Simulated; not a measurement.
A first try at a search for lower mean-field states of ClK, using the Python package of the program (0.2.0).

Typed at the interpreter:
```pycon
>>> from dataclasses import dataclass
>>> import dft as az
>>> import numpy as np
>>> @dataclass
... class Settings:
...     basis: str = 'def2-TZVP'
...     functional: str = 'b3lyp'
...     vdw: str = 'd4'
...     charge: float = 0.5
...
>>> settings = Settings()
>>> geometry_ang = [
...     ('K', (0.0, 0.0, 0.0)),
...     ('Cl', (0.0, 0.0, 2.915)),
... ]
>>> molecule = az.Crystal.molecule()
>>> for symbol, xyz in geometry_ang:
...     molecule = molecule.atom(symbol, xyz)
...
>>> symbols = [site.symbol for site in molecule.cartesian_sites]
>>> start = np.array([site.position_ang for site in molecule.cartesian_sites])
>>> for factor in [1.0, 1.5]:
...     xyz = (start - start.mean(axis=0)) * factor
...     scaled = az.Crystal.molecule()
...     for symbol, place in zip(symbols, xyz):
...         scaled = scaled.atom(symbol, place.tolist())
...     base = (
...         scaled.calculation()
...         .basis(gaussian=settings.basis)
...         .functional(settings.functional, dispersion=settings.vdw)
...         .charge(settings.charge)
...         .spin('collinear')
...     )
...     for search in ('off', 'standard'):
...         try:
...             report = base.scf(lower_state_search=search).run(threads=1).report
...         except az.DftError as error:
...             print(f'x{factor} search {search}: {type(error).__name__}')
...             continue
...         state = report['mean_field']['state']
...         print(f'all distances x{factor}, search {search:8s} E = {report["free_energy_ev"]:.5f} eV  <S^2> = {abs(state["spin_squared"]):.3f}  other states met: {len(report["mean_field"]["others"])}')
...
x1.0 search off: RefusalError
x1.0 search standard: RefusalError
x1.5 search off: RefusalError
x1.5 search standard: RefusalError
```

Find the fault and give the corrected session.

The fault: a molecule's charge must be whole. The change:

```diff
--- before
+++ after
@@
     vdw: str = 'd4'
-    charge: float = 0.5
 
@@
         .functional(settings.functional, dispersion=settings.vdw)
-        .charge(settings.charge)
         .spin('collinear')
```

Typed at the interpreter:
```pycon
[earlier lines as before]
>>> @dataclass
... class Settings:
...     basis: str = 'def2-TZVP'
...     functional: str = 'b3lyp'
...     vdw: str = 'd4'
...
>>> settings = Settings()
>>> geometry_ang = [
...     ('K', (0.0, 0.0, 0.0)),
...     ('Cl', (0.0, 0.0, 2.915)),
... ]
>>> molecule = az.Crystal.molecule()
>>> for symbol, xyz in geometry_ang:
...     molecule = molecule.atom(symbol, xyz)
...
>>> symbols = [site.symbol for site in molecule.cartesian_sites]
>>> start = np.array([site.position_ang for site in molecule.cartesian_sites])
>>> for factor in [1.0, 1.5]:
...     xyz = (start - start.mean(axis=0)) * factor
...     scaled = az.Crystal.molecule()
...     for symbol, place in zip(symbols, xyz):
...         scaled = scaled.atom(symbol, place.tolist())
...     base = (
...         scaled.calculation()
...         .basis(gaussian=settings.basis)
...         .functional(settings.functional, dispersion=settings.vdw)
...         .spin('collinear')
...     )
...     for search in ('off', 'standard'):
...         try:
...             report = base.scf(lower_state_search=search).run(threads=1).report
...         except az.DftError as error:
...             print(f'x{factor} search {search}: {type(error).__name__}')
...             continue
...         state = report['mean_field']['state']
...         print(f'all distances x{factor}, search {search:8s} E = {report["free_energy_ev"]:.5f} eV  <S^2> = {abs(state["spin_squared"]):.3f}  other states met: {len(report["mean_field"]["others"])}')
...
all distances x1.0, search off      E = -28850.66851 eV  <S^2> = 0.000  other states met: 0
all distances x1.0, search standard E = -28850.66851 eV  <S^2> = 0.000  other states met: 0
all distances x1.5, search off      E = -28849.17107 eV  <S^2> = 0.000  other states met: 0
all distances x1.5, search standard E = -28849.17107 eV  <S^2> = 0.000  other states met: 10
```

Total energies depend on the basis set; only differences at equal settings carry meaning. The count of other states can hold repeated and symmetry-equivalent ends of the search; scaling all distances is a test, and for more than two atoms no physical path. b3lyp holds the VWN-RPA fit, as in Gaussian; the form of ORCA and Turbomole is b3lyp5. Run time: 13 s on 1 thread of Arm Neoverse V2 (shared host), peak memory 0.25 GiB.
